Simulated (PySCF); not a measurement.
# From one method to the next for PbI⁻ (triplet), part 2 of 2

PySCF 2.14.0; each run moves one setting of the base script, with the edits that it forces. The steps go on from the part before.

**5. Geometry optimisation**

Run 3 changes step after the SCF: stability → optimize.

The input, input.py:

```python
from pyscf import gto, scf
from pyscf.geomopt.geometric_solver import optimize

mol = gto.M(
    atom='Pb 0 0 0; I 0 0 2.805',
    basis='def2-svp',
    ecp={'Pb': 'def2-svp', 'I': 'def2-svp'},
    charge=-1,
    spin=2,
    verbose=4,
)
mf = scf.UHF(mol)
mf.kernel()
mol_eq = optimize(mf, maxsteps=30)
print('optimised geometry (angstrom)')
print(mol_eq.tostring('raw'))
print('orbital energies (hartree):', [e[max(0, n-3):n+3].round(4) for e, n in zip(mf.mo_energy, mol.nelec)])
```

Launch:

```
python input.py
```

The log of the run:

```text
[... 36 set-up lines left out, the same as in an earlier log ...]
init E= -431.796067742489
[... the frontier-level lines of each cycle are left out ...]

cycle= 1 E= -487.1750391607  delta_E= -55.4  |g|= 1.74  |ddm|= 10.5
cycle= 2 E= -488.330027976718  delta_E= -1.15  |g|= 0.77  |ddm|= 4.52
cycle= 3 E= -488.57829653227  delta_E= -0.248  |g|= 0.0727  |ddm|= 1.13
cycle= 4 E= -488.583553938728  delta_E= -0.00526  |g|= 0.0203  |ddm|= 0.206
cycle= 5 E= -488.584045732729  delta_E= -0.000492  |g|= 0.0071  |ddm|= 0.0613
cycle= 6 E= -488.584135719153  delta_E= -9e-05  |g|= 0.00192  |ddm|= 0.0362
cycle= 7 E= -488.584143396768  delta_E= -7.68e-06  |g|= 0.000781  |ddm|= 0.0101
cycle= 8 E= -488.584145338319  delta_E= -1.94e-06  |g|= 0.000328  |ddm|= 0.00549
cycle= 9 E= -488.584145739855  delta_E= -4.02e-07  |g|= 0.000167  |ddm|= 0.00192
cycle= 10 E= -488.584145877897  delta_E= -1.38e-07  |g|= 6.19e-05  |ddm|= 0.00132
cycle= 11 E= -488.584145896485  delta_E= -1.86e-08  |g|= 1.85e-05  |ddm|= 0.000512
cycle= 12 E= -488.584145897855  delta_E= -1.37e-09  |g|= 5.87e-06  |ddm|= 0.000117
cycle= 13 E= -488.584145897977  delta_E= -1.22e-10  |g|= 1.2e-06  |ddm|= 3.89e-05
Extra cycle  E= -488.58414589798  delta_E= -2.96e-12  |g|= 6.28e-07  |ddm|= 3.36e-06
converged SCF energy = -488.58414589798  <S^2> = 2.0144416  2S+1 = 3.0096124
Create scanner for <class 'pyscf.grad.uhf.Gradients'>
Create scanner for <class 'pyscf.scf.uhf.UHF'>
input.py

Current date and time:

#|     Arguments passed to driver run_optimizer():      |#
logIni                    <dir>
maxiter                   30
----------------------------------------------------------
Custom engine selected.
Bonds will be generated from interatomic distances less than 1.20 times sum of covalent radii
6 internal coordinates being used (instead of 6 Cartesians)
Internal coordinate system (atoms numbered from 1):
Distance 1-2
Translation-X 1-2
Translation-Y 1-2
Translation-Z 1-2
Rotation-A 1-2
Rotation-B 1-2
Rotation-C 1-2
> ===== Optimization Info: ====
> Job type: Energy minimization
> Maximum number of optimization cycles: 30
> Initial / maximum trust radius (Angstrom): 0.100 / 0.300
> Convergence Criteria:
> Will converge when all 5 criteria are reached:
>  |Delta-E| < 1.00e-06
>  RMS-Grad  < 3.00e-04
>  Max-Grad  < 4.50e-04
>  RMS-Disp  < 1.20e-03
>  Max-Disp  < 1.80e-03
> === End Optimization Info ===

Geometry optimization cycle 1
Cartesian coordinates (Angstrom)
 Atom        New coordinates             dX        dY        dZ
  Pb   0.000000   0.000000   0.000000    0.000000  0.000000  0.000000
   I   0.000000   0.000000   2.805000    0.000000  0.000000  0.000000

WARN: Mole.unit (angstrom) is changed to Bohr

New geometry
   1 Pb     0.000000000000   0.000000000000   0.000000000000 AA    0.000000000000   0.000000000000   0.000000000000 Bohr
   2 I      0.000000000000   0.000000000000   2.805000000000 AA    0.000000000000   0.000000000000   5.300681779405 Bohr

******** <class 'pyscf.scf.hf.UHF_Scanner'> ********
method = UHF_Scanner
initial guess = minao
damping factor = 0
level_shift factor = 0
DIIS = <class 'pyscf.scf.diis.CDIIS'>
diis_start_cycle = 1
diis_space = 8
diis_damp = 0
SCF conv_tol = 1e-09
SCF conv_tol_grad = None
SCF max_cycles = 50
direct_scf = True
direct_scf_tol = 1e-13
number electrons alpha = 25  beta = 23
Set gradient conv threshold to 3.16228e-05
init E= -488.58414589798
cycle= 1 E= -488.584145897982  delta_E= -2.05e-12  |g|= 3.65e-07  |ddm|= 1.78e-06
Extra cycle  E= -488.584145897982  delta_E= 5.68e-13  |g|= 2.25e-07  |ddm|= 1.05e-06
converged SCF energy = -488.584145897982  <S^2> = 2.0144418  2S+1 = 3.0096125

******** <class 'pyscf.grad.rhf.Gradients_Scanner'> for <class 'pyscf.scf.hf.UHF_Scanner'> ********
unit = Eh/Bohr
--------------- UHF_Scanner gradients ---------------
         x                y                z
0 Pb     0.0000000000    -0.0000000000     0.0384687500
1 I    -0.0000000000     0.0000000000    -0.0384687500
----------------------------------------------
cycle 1: E = -488.584145898  dE = -488.584  norm(grad) = 0.054403
Step    0 : Gradient = 3.847e-02/3.847e-02 (rms/max) Energy = -488.5841458980
Hessian Eigenvalues: 5.00000e-02 5.00000e-02 5.00000e-02 ... 5.00000e-02 5.00000e-02 5.13287e-02

Geometry optimization cycle 2
Cartesian coordinates (Angstrom)
 Atom        New coordinates             dX        dY        dZ
  Pb  -0.000000   0.000000  -0.100000   -0.000000  0.000000 -0.100000
   I   0.000000  -0.000000   2.905000    0.000000 -0.000000  0.100000
New geometry
   1 Pb    -0.000000000000   0.000000000000  -0.100000000003 AA   -0.000000000000   0.000000000000  -0.188972612463 Bohr
   2 I      0.000000000000  -0.000000000000   2.905000000003 AA    0.000000000000  -0.000000000000   5.489654391867 Bohr

******** <class 'pyscf.scf.hf.UHF_Scanner'> ********
method = UHF_Scanner
initial guess = minao
damping factor = 0
level_shift factor = 0
DIIS = <class 'pyscf.scf.diis.CDIIS'>
diis_start_cycle = 1
diis_space = 8
diis_damp = 0
SCF conv_tol = 1e-09
SCF conv_tol_grad = None
SCF max_cycles = 50
direct_scf = True
direct_scf_tol = 1e-13
number electrons alpha = 25  beta = 23
Set gradient conv threshold to 3.16228e-05
init E= -488.582728773621
cycle= 1 E= -488.592824669792  delta_E= -0.0101  |g|= 0.0155  |ddm|= 0.135
cycle= 2 E= -488.593045917829  delta_E= -0.000221  |g|= 0.00553  |ddm|= 0.0458
cycle= 3 E= -488.593069359826  delta_E= -2.34e-05  |g|= 0.00168  |ddm|= 0.0101
cycle= 4 E= -488.593075019741  delta_E= -5.66e-06  |g|= 0.000696  |ddm|= 0.00595
cycle= 5 E= -488.593076401807  delta_E= -1.38e-06  |g|= 0.000303  |ddm|= 0.00303
cycle= 6 E= -488.593076748264  delta_E= -3.46e-07  |g|= 0.000141  |ddm|= 0.00164
cycle= 7 E= -488.593076838452  delta_E= -9.02e-08  |g|= 6.45e-05  |ddm|= 0.000892
cycle= 8 E= -488.593076860835  delta_E= -2.24e-08  |g|= 2.52e-05  |ddm|= 0.000509
cycle= 9 E= -488.593076863921  delta_E= -3.09e-09  |g|= 9.6e-06  |ddm|= 0.000189
cycle= 10 E= -488.593076864291  delta_E= -3.7e-10  |g|= 3.83e-06  |ddm|= 5.65e-05
Extra cycle  E= -488.593076864325  delta_E= -3.41e-11  |g|= 2.34e-06  |ddm|= 1.03e-05
converged SCF energy = -488.593076864325  <S^2> = 2.0149891  2S+1 = 3.0099761

******** <class 'pyscf.grad.rhf.Gradients_Scanner'> for <class 'pyscf.scf.hf.UHF_Scanner'> ********
unit = Eh/Bohr
--------------- UHF_Scanner gradients ---------------
         x                y                z
0 Pb    -0.0000000000     0.0000000000     0.0117546310
1 I     0.0000000000    -0.0000000000    -0.0117546310
----------------------------------------------
cycle 2: E = -488.593076864  dE = -0.00893097  norm(grad) = 0.0166236
Step    1 : Displace = 1.000e-01/1.000e-01 (rms/max) Trust = 1.000e-01 (=) Grad = 1.175e-02/1.175e-02 (rms/max) E (change) = -488.5930768643 (-8.931e-03) Quality = 0.821
Hessian Eigenvalues: 5.00000e-02 5.00000e-02 5.00000e-02 ... 5.00000e-02 5.00000e-02 7.06825e-02

Geometry optimization cycle 3
Cartesian coordinates (Angstrom)
 Atom        New coordinates             dX        dY        dZ
  Pb   0.000000  -0.000000  -0.144002    0.000000 -0.000000 -0.044002
   I  -0.000000   0.000000   2.949002   -0.000000  0.000000  0.044002
New geometry
   1 Pb     0.000000000000  -0.000000000000  -0.144001567302 AA    0.000000000000  -0.000000000000  -0.272123523709 Bohr
   2 I     -0.000000000000   0.000000000000   2.949001567301 AA   -0.000000000000   0.000000000000   5.572805303112 Bohr

******** <class 'pyscf.scf.hf.UHF_Scanner'> ********
method = UHF_Scanner
initial guess = minao
damping factor = 0
level_shift factor = 0
DIIS = <class 'pyscf.scf.diis.CDIIS'>
diis_start_cycle = 1
diis_space = 8
diis_damp = 0
SCF conv_tol = 1e-09
SCF conv_tol_grad = None
SCF max_cycles = 50
direct_scf = True
direct_scf_tol = 1e-13
number electrons alpha = 25  beta = 23
Set gradient conv threshold to 3.16228e-05
init E= -488.588893494293
cycle= 1 E= -488.594374842867  delta_E= -0.00548  |g|= 0.00607  |ddm|= 0.0515
cycle= 2 E= -488.594408365928  delta_E= -3.35e-05  |g|= 0.00217  |ddm|= 0.0167
cycle= 3 E= -488.594411975243  delta_E= -3.61e-06  |g|= 0.000639  |ddm|= 0.00392
cycle= 4 E= -488.59441280315  delta_E= -8.28e-07  |g|= 0.000259  |ddm|= 0.00224
cycle= 5 E= -488.594412993832  delta_E= -1.91e-07  |g|= 0.000107  |ddm|= 0.00113
cycle= 6 E= -488.594413035816  delta_E= -4.2e-08  |g|= 4.88e-05  |ddm|= 0.000562
cycle= 7 E= -488.594413046024  delta_E= -1.02e-08  |g|= 2.29e-05  |ddm|= 0.000286
cycle= 8 E= -488.594413048837  delta_E= -2.81e-09  |g|= 9.33e-06  |ddm|= 0.000175
cycle= 9 E= -488.594413049277  delta_E= -4.4e-10  |g|= 4.02e-06  |ddm|= 6.76e-05
Extra cycle  E= -488.594413049322  delta_E= -4.48e-11  |g|= 2.7e-06  |ddm|= 1.1e-05
converged SCF energy = -488.594413049322  <S^2> = 2.0152835  2S+1 = 3.0101718

******** <class 'pyscf.grad.rhf.Gradients_Scanner'> for <class 'pyscf.scf.hf.UHF_Scanner'> ********
unit = Eh/Bohr
--------------- UHF_Scanner gradients ---------------
         x                y                z
0 Pb    -0.0000000000     0.0000000000     0.0046800524
1 I     0.0000000000    -0.0000000000    -0.0046800524
----------------------------------------------
cycle 3: E = -488.594413049  dE = -0.00133618  norm(grad) = 0.00661859
Step    2 : Displace = 4.400e-02/4.400e-02 (rms/max) Trust = 1.414e-01 (+) Grad = 4.680e-03/4.680e-03 (rms/max) E (change) = -488.5944130493 (-1.336e-03) Quality = 1.367
Hessian Eigenvalues: 4.25406e-02 5.00000e-02 5.00000e-02 ... 5.00000e-02 5.00000e-02 5.00000e-02

Geometry optimization cycle 4
Cartesian coordinates (Angstrom)
 Atom        New coordinates             dX        dY        dZ
  Pb   0.000000  -0.000000  -0.173110    0.000000 -0.000000 -0.029108
   I  -0.000000   0.000000   2.978110   -0.000000  0.000000  0.029108
New geometry
   1 Pb     0.000000000000  -0.000000000000  -0.173109964140 AA    0.000000000000  -0.000000000000  -0.327130421658 Bohr
   2 I     -0.000000000000   0.000000000000   2.978109964139 AA   -0.000000000000   0.000000000000   5.627812201060 Bohr

******** <class 'pyscf.scf.hf.UHF_Scanner'> ********
method = UHF_Scanner
initial guess = minao
damping factor = 0
level_shift factor = 0
DIIS = <class 'pyscf.scf.diis.CDIIS'>
diis_start_cycle = 1
diis_space = 8
diis_damp = 0
SCF conv_tol = 1e-09
SCF conv_tol_grad = None
SCF max_cycles = 50
direct_scf = True
direct_scf_tol = 1e-13
number electrons alpha = 25  beta = 23
Set gradient conv threshold to 3.16228e-05
init E= -488.591155357385
cycle= 1 E= -488.594708462914  delta_E= -0.00355  |g|= 0.0038  |ddm|= 0.0317
cycle= 2 E= -488.594721489142  delta_E= -1.3e-05  |g|= 0.00136  |ddm|= 0.0102
cycle= 3 E= -488.594722894922  delta_E= -1.41e-06  |g|= 0.000391  |ddm|= 0.00242
cycle= 4 E= -488.594723207151  delta_E= -3.12e-07  |g|= 0.000157  |ddm|= 0.00136
cycle= 5 E= -488.59472327644  delta_E= -6.93e-08  |g|= 6.27e-05  |ddm|= 0.000686
cycle= 6 E= -488.594723290212  delta_E= -1.38e-08  |g|= 2.78e-05  |ddm|= 0.000319
cycle= 7 E= -488.594723293329  delta_E= -3.12e-09  |g|= 1.31e-05  |ddm|= 0.000153
cycle= 8 E= -488.594723294214  delta_E= -8.86e-10  |g|= 5.41e-06  |ddm|= 9.63e-05
Extra cycle  E= -488.5947232943  delta_E= -8.57e-11  |g|= 3.75e-06  |ddm|= 1.64e-05
converged SCF energy = -488.5947232943  <S^2> = 2.0154658  2S+1 = 3.0102929

******** <class 'pyscf.grad.rhf.Gradients_Scanner'> for <class 'pyscf.scf.hf.UHF_Scanner'> ********
unit = Eh/Bohr
--------------- UHF_Scanner gradients ---------------
         x                y                z
0 Pb    -0.0000000000     0.0000000000     0.0010875915
1 I     0.0000000000    -0.0000000000    -0.0010875915
----------------------------------------------
cycle 4: E = -488.594723294  dE = -0.000310245  norm(grad) = 0.00153809
Step    3 : Displace = 2.911e-02/2.911e-02 (rms/max) Trust = 2.000e-01 (+) Grad = 1.088e-03/1.088e-03 (rms/max) E (change) = -488.5947232943 (-3.102e-04) Quality = 1.205
Hessian Eigenvalues: 3.26546e-02 5.00000e-02 5.00000e-02 ... 5.00000e-02 5.00000e-02 5.00000e-02

Geometry optimization cycle 5
Cartesian coordinates (Angstrom)
 Atom        New coordinates             dX        dY        dZ
  Pb   0.000000  -0.000000  -0.181922    0.000000 -0.000000 -0.008812
   I  -0.000000   0.000000   2.986922   -0.000000  0.000000  0.008812
New geometry
   1 Pb     0.000000000000  -0.000000000000  -0.181922320392 AA    0.000000000000  -0.000000000000  -0.343783361486 Bohr
   2 I     -0.000000000000   0.000000000000   2.986922320390 AA   -0.000000000000   0.000000000000   5.644465140888 Bohr

******** <class 'pyscf.scf.hf.UHF_Scanner'> ********
method = UHF_Scanner
initial guess = minao
damping factor = 0
level_shift factor = 0
DIIS = <class 'pyscf.scf.diis.CDIIS'>
diis_start_cycle = 1
diis_space = 8
diis_damp = 0
SCF conv_tol = 1e-09
SCF conv_tol_grad = None
SCF max_cycles = 50
direct_scf = True
direct_scf_tol = 1e-13
number electrons alpha = 25  beta = 23
Set gradient conv threshold to 3.16228e-05
init E= -488.593627533984
cycle= 1 E= -488.5947423502  delta_E= -0.00111  |g|= 0.00112  |ddm|= 0.00924
cycle= 2 E= -488.594743476119  delta_E= -1.13e-06  |g|= 0.000402  |ddm|= 0.00295
cycle= 3 E= -488.594743598165  delta_E= -1.22e-07  |g|= 0.000114  |ddm|= 0.00071
cycle= 4 E= -488.594743624842  delta_E= -2.67e-08  |g|= 4.55e-05  |ddm|= 0.000397
cycle= 5 E= -488.594743630708  delta_E= -5.87e-09  |g|= 1.79e-05  |ddm|= 0.000201
cycle= 6 E= -488.594743631822  delta_E= -1.11e-09  |g|= 7.87e-06  |ddm|= 9.08e-05
cycle= 7 E= -488.594743632066  delta_E= -2.44e-10  |g|= 3.7e-06  |ddm|= 4.23e-05
Extra cycle  E= -488.594743632105  delta_E= -3.89e-11  |g|= 2.63e-06  |ddm|= 1.17e-05
converged SCF energy = -488.594743632105  <S^2> = 2.0155197  2S+1 = 3.0103287

******** <class 'pyscf.grad.rhf.Gradients_Scanner'> for <class 'pyscf.scf.hf.UHF_Scanner'> ********
unit = Eh/Bohr
--------------- UHF_Scanner gradients ---------------
         x                y                z
0 Pb    -0.0000000000     0.0000000000     0.0001439922
1 I     0.0000000000    -0.0000000000    -0.0001439922
----------------------------------------------
cycle 5: E = -488.594743632  dE = -2.03378e-05  norm(grad) = 0.000203636
Step    4 : Displace = 8.812e-03/8.812e-03 (rms/max) Trust = 2.828e-01 (+) Grad = 1.440e-04/1.440e-04 (rms/max) E (change) = -488.5947436321 (-2.034e-05) Quality = 1.123
Hessian Eigenvalues: 2.83313e-02 5.00000e-02 5.00000e-02 ... 5.00000e-02 5.00000e-02 5.00000e-02

Geometry optimization cycle 6
Cartesian coordinates (Angstrom)
 Atom        New coordinates             dX        dY        dZ
  Pb   0.000000  -0.000000  -0.183267    0.000000 -0.000000 -0.001345
   I  -0.000000   0.000000   2.988267   -0.000000  0.000000  0.001345
New geometry
   1 Pb     0.000000000000  -0.000000000000  -0.183267076236 AA    0.000000000000  -0.000000000000  -0.346324581735 Bohr
   2 I     -0.000000000000   0.000000000000   2.988267076234 AA   -0.000000000000   0.000000000000   5.647006361137 Bohr

******** <class 'pyscf.scf.hf.UHF_Scanner'> ********
method = UHF_Scanner
initial guess = minao
damping factor = 0
level_shift factor = 0
DIIS = <class 'pyscf.scf.diis.CDIIS'>
diis_start_cycle = 1
diis_space = 8
diis_damp = 0
SCF conv_tol = 1e-09
SCF conv_tol_grad = None
SCF max_cycles = 50
direct_scf = True
direct_scf_tol = 1e-13
number electrons alpha = 25  beta = 23
Set gradient conv threshold to 3.16228e-05
init E= -488.594571219759
cycle= 1 E= -488.594743981904  delta_E= -0.000173  |g|= 0.00017  |ddm|= 0.0014
cycle= 2 E= -488.594744007783  delta_E= -2.59e-08  |g|= 6.11e-05  |ddm|= 0.000445
cycle= 3 E= -488.594744010617  delta_E= -2.83e-09  |g|= 1.74e-05  |ddm|= 0.000108
cycle= 4 E= -488.594744011254  delta_E= -6.37e-10  |g|= 7.15e-06  |ddm|= 6.1e-05
Extra cycle  E= -488.594744011368  delta_E= -1.14e-10  |g|= 4.16e-06  |ddm|= 2.02e-05
converged SCF energy = -488.594744011368  <S^2> = 2.0155287  2S+1 = 3.0103347

******** <class 'pyscf.grad.rhf.Gradients_Scanner'> for <class 'pyscf.scf.hf.UHF_Scanner'> ********
unit = Eh/Bohr
--------------- UHF_Scanner gradients ---------------
         x                y                z
0 Pb    -0.0000000000    -0.0000000000     0.0000050384
1 I     0.0000000000     0.0000000000    -0.0000050384
----------------------------------------------
cycle 6: E = -488.594744011  dE = -3.79263e-07  norm(grad) = 7.1254e-06
Step    5 : Displace = 1.345e-03/1.345e-03 (rms/max) Trust = 3.000e-01 (+) Grad = 5.038e-06/5.038e-06 (rms/max) E (change) = -488.5947440114 (-3.793e-07) Quality = 1.036
Hessian Eigenvalues: 2.73400e-02 5.00000e-02 5.00000e-02 ... 5.00000e-02 5.00000e-02 5.00000e-02

Geometry optimization cycle 7
Cartesian coordinates (Angstrom)
 Atom        New coordinates             dX        dY        dZ
  Pb   0.000000  -0.000000  -0.183316    0.000000  0.000000 -0.000049
   I  -0.000000   0.000000   2.988316   -0.000000 -0.000000  0.000049
New geometry
   1 Pb     0.000000000000  -0.000000000000  -0.183315836670 AA    0.000000000000  -0.000000000000  -0.346416725603 Bohr
   2 I     -0.000000000000   0.000000000000   2.988315836668 AA   -0.000000000000   0.000000000000   5.647098505004 Bohr

******** <class 'pyscf.scf.hf.UHF_Scanner'> ********
method = UHF_Scanner
initial guess = minao
damping factor = 0
level_shift factor = 0
DIIS = <class 'pyscf.scf.diis.CDIIS'>
diis_start_cycle = 1
diis_space = 8
diis_damp = 0
SCF conv_tol = 1e-09
SCF conv_tol_grad = None
SCF max_cycles = 50
direct_scf = True
direct_scf_tol = 1e-13
number electrons alpha = 25  beta = 23
Set gradient conv threshold to 3.16228e-05
init E= -488.594737728279
cycle= 1 E= -488.594744011896  delta_E= -6.28e-06  |g|= 7.25e-06  |ddm|= 5.4e-05
cycle= 2 E= -488.594744011962  delta_E= -6.61e-11  |g|= 3.11e-06  |ddm|= 1.93e-05
Extra cycle  E= -488.594744011978  delta_E= -1.68e-11  |g|= 1.71e-06  |ddm|= 8.08e-06
converged SCF energy = -488.594744011978  <S^2> = 2.0155294  2S+1 = 3.0103351

******** <class 'pyscf.grad.rhf.Gradients_Scanner'> for <class 'pyscf.scf.hf.UHF_Scanner'> ********
unit = Eh/Bohr
--------------- UHF_Scanner gradients ---------------
         x                y                z
0 Pb     0.0000000000    -0.0000000000     0.0000003899
1 I    -0.0000000000     0.0000000000    -0.0000003899
----------------------------------------------
cycle 7: E = -488.594744012  dE = -6.10612e-10  norm(grad) = 5.51468e-07
Step    6 : Displace = 4.876e-05/4.876e-05 (rms/max) Trust = 3.000e-01 (=) Grad = 3.899e-07/3.899e-07 (rms/max) E (change) = -488.5947440120 (-6.106e-10) Quality = 1.315
Hessian Eigenvalues: 2.73400e-02 5.00000e-02 5.00000e-02 ... 5.00000e-02 5.00000e-02 5.00000e-02
Converged! =D

    #| If this code has benefited your research, please support us by citing: |#
    #| Wang, L.-P.; Song, C.C. (2016) "Geometry optimization made simple with |#
    #| translation and rotation coordinates", J. Chem, Phys. 144, 214108.     |#
    #|                                     |#
optimised geometry (angstrom)
Pb          0.00000000       -0.00000000       -0.18331584
I          -0.00000000        0.00000000        2.98831584
orbital energies (hartree): [array([-0.1795, -0.057 , -0.057 ,  0.2352,  0.4715,  0.5042]), array([-0.1756, -0.1756, -0.1628,  0.2335,  0.2335,  0.2615])]
```

Wall time 18 s (1 thread, shared host).

This run: at the starting geometry E(SCF) = -488.584146 Eh (no change), 13 cycles, ⟨S²⟩ = 2.014, optimised bond 3.172 Å in 7 steps; the optimisation lowers the energy by 0.288 eV.

Relaxation path:

```csv
step,energy from step 1 (hartree)
1,0.000000
2,-0.008931
3,-0.010267
4,-0.010577
5,-0.010598
6,-0.010598
7,-0.010598
```

The bond:

```
  bond  before (Å)  after (Å)  change (Å)
Pb1–I2       2.805      3.172      +0.367
```

**6. Side by side**

This closing draws on all 2 parts.

```csv
run,E(SCF) (hartree),from base (eV),cycles,"gap, α spin (eV)",after the SCF
base,-488.584146,0,13,7.95,stable
MP2,-488.584146,0.0000,13,7.95,MP2 correlation -5.966 eV
MP2,-488.584146,0.0000,13,7.95,"MP2 correlation -5.215 eV, core frozen"
geometry optimisation,-488.584146,0.0000,13,7.95,"bond 3.172 Å, -0.288 eV"
```

SCF columns refer to the geometry typed in the script.

Wall time on 1 thread, shared host, start-up included: base 2.1 s; MP2 1.2 s; MP2 1.1 s; geometry optimisation 18 s.

The dearest run is “geometry optimisation”, at 18 s against 2.1 s.
